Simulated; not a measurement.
This script for a single point in a Gaussian basis of C3H8BN, SMILES CC#C[BH2-][NH3+] with the program's Python interface holds a mistake.

`c3h8bn_energy.py`
```python
"""Single point of C3H8BN in a Gaussian basis."""

import sys

import dft
import numpy as np

BASIS_SET = "cc-pVDZ"
XC = "hf"

geometry = (
    dft.Crystal.molecule()
    .atom("C", (2.7273, 0.5509, 0.1865))
    .atom("C", (1.3567, 0.0442, 0.1181))
    .atom("C", (0.2273, -0.3729, 0.0617))
    .atom("B", (-1.2233, -0.9071, -0.0109))
    .atom("N", (-2.2068, 0.2528, -0.2279))
    .atom("H", (2.8363, 1.2039, 1.0768))
    .atom("H", (2.9521, 1.1346, -0.7298))
    .atom("H", (3.4334, -0.3014, 0.2644))
    .atom("H", (-1.4842, -1.4693, 1.0076))
    .atom("H", (-1.3101, -1.6811, -0.9137))
    .atom("H", (-1.988, 0.7428, -1.125))
    .atom("H", (-3.1794, -0.1265, -0.2742))
    .atom("H", (-2.1413, 0.9292, 0.5665))
)

job = geometry.calculation()
job = job.basis(gaussian=BASIS_SET)
job = job.functional(XC)
job = job.forces()
try:
    report = job.run(cores=2).report
except dft.DftError as error:
    sys.exit(f"{type(error).__name__}: {error}")

print("reference energy %16.6f eV" % report["reference_energy_ev"])
print("total energy     %16.6f eV" % report["free_energy_ev"])
print("occupied orbitals outside the frozen core (up, down):", report["n_occupied"], " frozen:", report["n_frozen"], " virtual:", report["n_virtual"])

field = report["mean_field"]
print("<S^2> =", round(abs(field["state"]["spin_squared"]), 4), " all-electron relativity setting:", field["relativity"])
print("passes:", field["passes"])
if "symmetry" in field:
    print("occupied orbitals by irrep:", field["symmetry"]["occupied"])

symbols = [site.symbol for site in geometry.cartesian_sites]
print("forces (eV/A)")
for symbol, f in zip(symbols, report["forces_ev_ang"]):
    print(f"  {symbol:2s} {f[0]:9.4f} {f[1]:9.4f} {f[2]:9.4f}")

charges = report["charge_distribution"]
dipole = np.array(charges["dipole_moment_e_ang"]) * 4.803205
print("dipole (D): {:.3f} {:.3f} {:.3f}, length {:.3f}".format(*dipole, np.linalg.norm(dipole)))
print("atom  Mulliken   Lowdin")
for symbol, m, l in zip(symbols, charges["mulliken_charges_e"], charges["lowdin_charges_e"]):
    print(f"{symbol:4s} {m:9.3f} {l:8.3f}")
```

```console
$ python c3h8bn_energy.py
Traceback (most recent call last):
  File "c3h8bn_energy.py", line 33, in <module>
    report = job.run(cores=2).report
             ~~~~~~~^^^^^^^^^
TypeError: Calculation.run() got an unexpected keyword argument 'cores'
```

What is wrong, and how is it mended?

The fault: run() has no such keyword. The correction:

```diff
--- before
+++ after
@@ -32,3 +32,3 @@
 try:
-    report = job.run(cores=2).report
+    report = job.run().report
 except dft.DftError as error:
```

The mended script runs so:

```console
$ python c3h8bn_energy.py
reference energy     -5370.455924 eV
total energy         -5370.455924 eV
occupied orbitals outside the frozen core (up, down): [19, 19]  frozen: 0  virtual: [91, 91]
<S^2> = 0.0  all-electron relativity setting: none
passes: {'evaluations': 11, 'products': 27}
occupied orbitals by irrep: [{'A': 19}, {'A': 19}]
forces (eV/A)
  C     0.3571    0.1312    0.0286
  C    -0.6310   -0.1495   -0.0465
  C     1.3749    0.8295    0.0328
  B     1.1744   -1.8671    0.3108
  N    -2.0202    2.0622   -0.4079
  H     0.1756   -0.3449   -0.5571
  H     0.0982   -0.3018    0.5972
  H    -0.2590    0.6348   -0.0422
  H    -0.5503   -0.1291    0.6529
  H    -0.4276   -0.2769   -0.6952
  H    -0.4949   -0.5556    1.4882
  H     1.4358    0.8417    0.0370
  H    -0.2331   -0.8745   -1.3984
dipole (D): -3.833 4.226 -0.814, length 5.764
atom  Mulliken   Lowdin
C        0.035    0.033
C       -0.214   -0.165
C       -0.232   -0.011
B        0.009   -0.692
N        0.012    0.629
H        0.058    0.023
H        0.058    0.023
H        0.068    0.029
H       -0.142   -0.026
H       -0.142   -0.026
H        0.163    0.061
H        0.166    0.062
H        0.163    0.061
```

Caveats:
- Total energies depend on the basis set; only differences at equal settings carry meaning.
- The geometry is a force-field or estimated start, not a minimum of this method, and the basis set is short of its limit.
- The Löwdin charges here are taken after orthogonalising the functions within each atom; they differ from plain Löwdin charges, and their signs can be unphysical.
- It ran for 1.5 s on 1 thread of Intel(R) Xeon(R) 6975P-C (Granite Rapids), on a shared host, peak memory 0.25 GiB.

(Lines on the test bed's own set-up are left out of the output.)
